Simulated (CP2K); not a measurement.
# GaPH6 (SMILES [PH3+][GaH3-]): PM6

What is the vertical singlet–triplet gap of GaPH6 at PM6? 

The calculation is run with CP2K 2026.2.

3 further runs of the same task are left out: 1 that didn't finish, 2 set aside as unsound or not needed.

### Step 1. The molecule

The species is GaPH6 (8 atoms), meant as a singlet with charge 0. As SMILES, `[PH3+][GaH3-]`. The coordinates come from a PBE0-D4/def2-TZVP relaxation.

Bond lengths: P1–Ga2 2.522 Å, P1–H3 1.410 Å, P1–H4 1.410 Å, P1–H5 1.410 Å, Ga2–H6 1.576 Å, Ga2–H7 1.576 Å, Ga2–H8 1.576 Å. Some angles: P1–Ga2–H6 96.7°, P1–Ga2–H7 96.7°, P1–Ga2–H8 96.7°, Ga2–P1–H3 119.2°, Ga2–P1–H4 119.3°, Ga2–P1–H5 119.2°, H6–Ga2–H7 118.6°, H6–Ga2–H8 118.6°, H7–Ga2–H8 118.7°, H3–P1–H4 98.2°.

### Step 2. The energy at PM6

mol.inp

```
&GLOBAL
   PROJECT mol
   RUN_TYPE ENERGY
   PRINT_LEVEL MEDIUM
&END GLOBAL

&FORCE_EVAL
   METHOD QS
   &DFT
      CHARGE 0
      MULTIPLICITY 1
      &QS
         METHOD PM6
         EPS_DEFAULT 1.0E-10
         &SE
            &COULOMB
               CUTOFF [angstrom] 50
               RC_RANGE [angstrom] 0
            &END COULOMB
            &EXCHANGE
               CUTOFF [angstrom] 50
               RC_RANGE [angstrom] 0
            &END EXCHANGE
         &END SE
      &END QS
      &POISSON
         PERIODIC NONE
         POISSON_SOLVER ANALYTIC
      &END POISSON
      &SCF
         SCF_GUESS ATOMIC
         EPS_SCF 1.0E-07
         MAX_SCF 80
         &DIAGONALIZATION
            ALGORITHM STANDARD
         &END DIAGONALIZATION
         &MIXING
            METHOD DIRECT_P_MIXING
            ALPHA 0.4
         &END MIXING
      &END SCF
      &PRINT
         &MOMENTS
            PERIODIC F
            REFERENCE COM
            MAX_MOMENT 1
         &END MOMENTS
         &MO ON
            ENERGIES T
            OCCUPATION_NUMBERS T
            NDIGITS 6
            &EACH
               QS_SCF 0
            &END EACH
            ADD_LAST NUMERIC
         &END MO
         &HIRSHFELD OFF
         &END HIRSHFELD
      &END PRINT
   &END DFT
   &SUBSYS
      &CELL
         ABC [angstrom] 14.1 12.7 13.6
         PERIODIC NONE
      &END CELL
      &COORD
         SCALED T
         P    0.45372695   0.50183858   0.43273162
         Ga   0.54381915   0.49730315   0.59287868
         H    0.35387589   0.50786220   0.43474632
         H    0.46265603   0.41693307   0.36655515
         H    0.47084752   0.58457087   0.36589338
         H    0.50776241   0.60659449   0.63313603
         H    0.64612411   0.49092520   0.54653309
         H    0.49734397   0.39340551   0.63410662
      &END COORD
   &END SUBSYS
&END FORCE_EVAL
```

Command:

```console
$ OMP_NUM_THREADS=1 cp2k.psmp -i mol.inp > mol.out 2>&1
```

What it wrote:

```text
CP2K| version string:                                       CP2K version 2026.2
[...]
 GLOBAL| Method name                                                        CP2K
[...]
 GLOBAL| Run type                                                         ENERGY
[...]
                             - Atoms:                                          8
[...]
                             - Spherical basis functions:                     19
[...]
 Number of electrons:                                                         14
[...]
     1 P_Mix/Diag. 0.40E+00    0.0     0.87681139        -6.8473035099 -6.85E+00
[...]
    17 DIIS/Diag.  0.65E-07    0.0     0.00000004       -10.5724604878 -6.75E-14
  *** SCF run converged in    17 steps ***
  Core-core repulsion energy [eV]:                            444.04587572836806
  Core Hamiltonian energy [eV]:                              -426.19751031086599
  Two-electron integral energy [eV]:                         -611.07929211936687
  Electronic energy [eV]:                                    -731.73715637054943
  Total energy [eV]:                                         -287.69128064218137
  Atomic reference energy [eV]:                               284.00547457072753
  Heat of formation [kcal/mol]:                               -84.99671394413843
[...]
 SE_DIPOLE| Moment [Debye]          3.39530851      -0.15492283       5.82031268
 SE_DIPOLE| Derivative [a.u.]       0.00000000       0.00000000       0.00000000
 ENERGY| Total FORCE_EVAL ( QS ) energy [hartree]            -10.572460487814007
[...]
```

It took 0.26 s on 1 thread of Arm Neoverse V1, shared host.

### Step 3. The triplet

qs.inp

```
&force_eval
   method Quickstep
   &dft
      charge 0
      multiplicity 3
      lsd T
      &qs
         method PM6
         eps_default 1.0E-10
         &se
            &coulomb
               cutoff [angstrom] 50
               rc_range [angstrom] 0
            &end coulomb
            &exchange
               cutoff [angstrom] 50
               rc_range [angstrom] 0
            &end exchange
         &end se
      &end qs
      &poisson
         periodic NONE
         poisson_solver ANALYTIC
      &end poisson
      &scf
         scf_guess ATOMIC
         eps_scf 1.0E-07
         max_scf 50
         &ot ON
            minimizer DIIS
            preconditioner FULL_ALL
         &end ot
         &outer_scf
            eps_scf 1.0E-07
            max_scf 8
         &end outer_scf
      &end scf
      &print
         &moments
            periodic F
            reference COM
            max_moment 1
         &end moments
         &mo_cubes
            nlumo 1
            nhomo -1
            write_cube F
         &end mo_cubes
         &hirshfeld OFF
         &end hirshfeld
      &end print
   &end dft
   &subsys
      &cell
         abc [angstrom] 14.1 12.7 13.6
         periodic NONE
      &end cell
      &coord
         SCALED T
         P    0.45372695   0.50183858   0.43273162
         Ga   0.54381915   0.49730315   0.59287868
         H    0.35387589   0.50786220   0.43474632
         H    0.46265603   0.41693307   0.36655515
         H    0.47084752   0.58457087   0.36589338
         H    0.50776241   0.60659449   0.63313603
         H    0.64612411   0.49092520   0.54653309
         H    0.49734397   0.39340551   0.63410662
      &end coord
   &end subsys
&end force_eval

&global
   project_name qs
   run_type ENERGY
   print_level MEDIUM
&end global
```

Command:

```console
$ OMP_NUM_THREADS=1 cp2k.psmp -i qs.inp -o qs.out
```

What it wrote:

```text
CP2K| version string:                                       CP2K version 2026.2
[...]
 GLOBAL| Method name                                                        CP2K
[...]
 GLOBAL| Run type                                                         ENERGY
[...]
                             - Atoms:                                          8
[...]
                             - Spherical basis functions:                     19
[...]
 Number of electrons:                                                          8
[...]
     1 OT DIIS     0.15E+00    0.0     0.18159307        -7.7543381024 -7.75E+00
[...]
    17 OT DIIS     0.15E+00    0.0     0.00000005       -10.3579480375 -6.18E-12
  *** SCF run converged in    17 steps ***
  Core-core repulsion energy [eV]:                            444.04587572836806
  Core Hamiltonian energy [eV]:                              -424.73958025152240
  Two-electron integral energy [eV]:                         -602.32079098525389
  Electronic energy [eV]:                                    -725.89997574414940
  Total energy [eV]:                                         -281.85410001578128
  Atomic reference energy [eV]:                               284.00547457072753
  Heat of formation [kcal/mol]:                                49.61187975940958
[...]
 SE_DIPOLE| Moment [Debye]          1.02250140      -0.03925153       4.31771768
 SE_DIPOLE| Derivative [a.u.]       0.00000000       0.00000000       0.00000000
 *** WARNING in qs_scf_post_se.F:140 :: Printing of MO cube files not ***
 *** implemented for Semi-Empirical method.                           ***
 ENERGY| Total FORCE_EVAL ( QS ) energy [hartree]            -10.357948037540600
[...]
```

Wall time 1.2 s (1 thread of Arm Neoverse V1, shared host).

### Step 4. Summary of results

At PM6:

```
                                        quantity           value
                           singlet: total energy    -10.57246 Eh
                          singlet: dipole moment          6.74 D
                            singlet: HOMO energy       -11.10 eV
                      singlet: heat of formation  -85.0 kcal/mol
                           triplet: total energy    -10.35795 Eh
                          triplet: dipole moment          4.44 D
                      triplet: heat of formation   49.6 kcal/mol
vertical energy of the triplet above the singlet        5.837 eV
```

What this shows: At this shape the triplet lies 5.84 eV (135 kcal/mol) above the singlet.
